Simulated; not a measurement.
# YHO: the cost of one run

Method: DFT PBEsol, scalar-relativistic, plane waves, PAW.

## (1) The system as given

The structure is hexagonal, space group P-6m2 (No. 187). The conventional cell has a = 3.841 Å, b = 3.841 Å, c = 3.916 Å, α = 90.00°, β = 90.00°, γ = 120.00°. Y (site symmetry -6m2) is surrounded by 3 H at 2.22 Å and 6 Se at 2.96 Å. H (site symmetry -6m2) is surrounded by 3 Y at 2.22 Å. Se (site symmetry -6m2) is surrounded by 6 Y at 2.96 Å and 6 H at 2.96 Å.

Coordinates:

```xyz
3
Lattice="3.8409 0.0000 0.0000 -1.9205 3.3263 0.0000 0.0000 0.0000 3.9155" Properties=species:S:1:pos:R:3 pbc="T T T"
Y     0.0000    0.0000    0.0000
H     0.0000    2.2176    0.0000
Se    1.9205    1.1088    1.9578
```

The structure comes from the Materials Project (structure only).

## (2) Substitution of an element, cell strained: Se → O, first probe

The change: O takes all sites of Se, and lengths are scaled by 0.905 as a first guess of the size; strain xx, yy, zz, yz, xz, xy = +5.9, +5.9, -0.1, +0.0, +0.0, +0.0 %.

input.yaml

```yaml
crystal:
  lattice:
    - [3.6805135883, 0.0, 0.0]
    - [-1.8402567941, 3.1874182664, 0.0]
    - [0.0, 0.0, 3.5394044617]
  atoms:
    - { symbol: "Y", position: [0.0, 0.0, 0.0] }
    - { symbol: H, position: [0.33333333, 0.66666667, 0.0] }
    - { symbol: O, position: [0.66666667, 0.33333333, 0.5] }
basis:
  ecutwfc: 420
kpoints:
  mp_grid: { grid: [6, 6, 6] }
hamiltonian:
  xc: pbesol
scf:
  occupations: { method: gaussian, width: 0.1 }
output:
  forces: true
  stress: true
  eigenvalues: true
```

Launch:

```sh
$ dft run input.yaml --threads 1 --pin off --max-ram 1331MiB --backend cpu --events-out ev --progress --plain --runs-dir out
```

**Question.** How long does this run take on 1 thread of an x86-64 CPU, shared host, and how much memory does it need?

About 3 s, with a peak of 0.32 GiB.
